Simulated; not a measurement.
The same calculation of C5H9B, SMILES B[C@@H]1C[C@@H]2C[C@@H]21 as a Python script and as an input file (the Python package of the program (0.2.0)).

The script, `c5h9b_energy.py`:
```python
"""Single point of C5H9B in a Gaussian basis."""

import dft as az

GEOMETRY = """
B     1.97490   -0.45740    0.12470
C     0.75510    0.35910   -0.51290
C    -0.03490    1.19800    0.47560
C    -1.28860    0.39010    0.17390
C    -1.20880   -1.10310    0.38570
C    -0.47690   -0.49330   -0.79520
H     2.92290    0.12180    0.52530
H     1.94550   -1.63750    0.18060
H     1.06350    0.94120   -1.40840
H     0.27950    1.08850    1.53770
H    -0.13810    2.25630    0.15210
H    -2.12790    0.84980   -0.39390
H    -2.13730   -1.64700    0.11420
H    -0.57010   -1.41890    1.23770
H    -0.95900   -0.44780   -1.79700
"""

mol = az.Crystal.molecule()
for line in GEOMETRY.strip().splitlines():
    symbol, *xyz = line.split()
    mol = mol.atom(symbol, [float(v) for v in xyz])

setup = (
    mol.calculation()
    .basis(gaussian="def2-SVP")
    .functional("pbe0", dispersion="d4")
    .accuracy("high")
)
res = setup.run()
data = res.report

print("reference energy %16.6f eV" % data["reference_energy_ev"])
print("total energy     %16.6f eV" % data["free_energy_ev"])
print("occupied orbitals outside the frozen core (up, down):", data["n_occupied"], " frozen:", data["n_frozen"], " virtual:", data["n_virtual"])
```

`python c5h9b_energy.py` gives:
```text
reference energy     -5993.179310 eV
total energy         -5993.452359 eV
occupied orbitals outside the frozen core (up, down): [22, 22]  frozen: 0  virtual: [107, 107]
```

`input.yaml`:
```yaml
crystal:
  periodic: [false, false, false]
  atoms:
    - { symbol: B, position_ang: [1.9749, -0.4574, 0.1247] }
    - { symbol: C, position_ang: [0.7551, 0.3591, -0.5129] }
    - { symbol: C, position_ang: [-0.0349, 1.198, 0.4756] }
    - { symbol: C, position_ang: [-1.2886, 0.3901, 0.1739] }
    - { symbol: C, position_ang: [-1.2088, -1.1031, 0.3857] }
    - { symbol: C, position_ang: [-0.4769, -0.4933, -0.7952] }
    - { symbol: H, position_ang: [2.9229, 0.1218, 0.5253] }
    - { symbol: H, position_ang: [1.9455, -1.6375, 0.1806] }
    - { symbol: H, position_ang: [1.0635, 0.9412, -1.4084] }
    - { symbol: H, position_ang: [0.2795, 1.0885, 1.5377] }
    - { symbol: H, position_ang: [-0.1381, 2.2563, 0.1521] }
    - { symbol: H, position_ang: [-2.1279, 0.8498, -0.3939] }
    - { symbol: H, position_ang: [-2.1373, -1.647, 0.1142] }
    - { symbol: H, position_ang: [-0.5701, -1.4189, 1.2377] }
    - { symbol: H, position_ang: [-0.959, -0.4478, -1.797] }
accuracy: high
basis:
  gaussian: { orbitals: def2-SVP }
hamiltonian:
  xc: pbe0
  dispersion: d4
```

Launched from the shell:
```console
$ dft run input.yaml --threads 1 --pin off --max-ram 4096MiB --backend cpu --events-out ev --progress --plain --runs-dir out
Engine: dft, aarch64-unknown-linux-gnu
Functional definition: PBE0
  parameter a = 0.25
  parameter kappa = 0.804
  parameter beta = 0.06672455060314922
  exchange = (1 - a)*pbe_x(kappa = kappa, mu = beta*pi^2/3) + a*exact_x
  correlation = pbe_c(beta = beta)
3276 factors; integrals over basis functions are off by at most 3.3e-9 eV
mean field evaluation 1: about -5985.7691 eV, gradient 5.2e1 eV
mean field evaluation 2: about -5981.1975 eV, gradient 6.9e1 eV
mean field evaluation 4: about -5992.8232 eV, gradient 2.1e0 eV
mean field evaluation 8: about -5993.1792 eV, gradient 1.6e-1 eV
mean field evaluation 16: about -5993.1793 eV, gradient 1.2e-4 eV
mean field -5993.17930720 eV, -220.2452772168 hartree, gradient 7.4e-8 eV, S^2 0.000000; 0 other end points of the search recorded, 0 dependent functions left out
reference -5993.17931013 eV, -220.2452773243 hartree; 22, 22 occupied and 107, 107 virtual orbitals, 3276 factors
Total energy: -5993.45235943 eV, -220.2553117012 hartree
```

Notes:
- These settings explore the input space; basis and method may be short of convergence.
- The geometry is a force-field or estimated start, not a minimum of this method, and the basis set is short of its limit.
- Total less reference energy is the dispersion correction.
- Finished in 20 s on 1 thread of Arm Neoverse V2 (shared host), peak memory 0.66 GiB.

(Lines on the test bed's own set-up are left out of the output.)
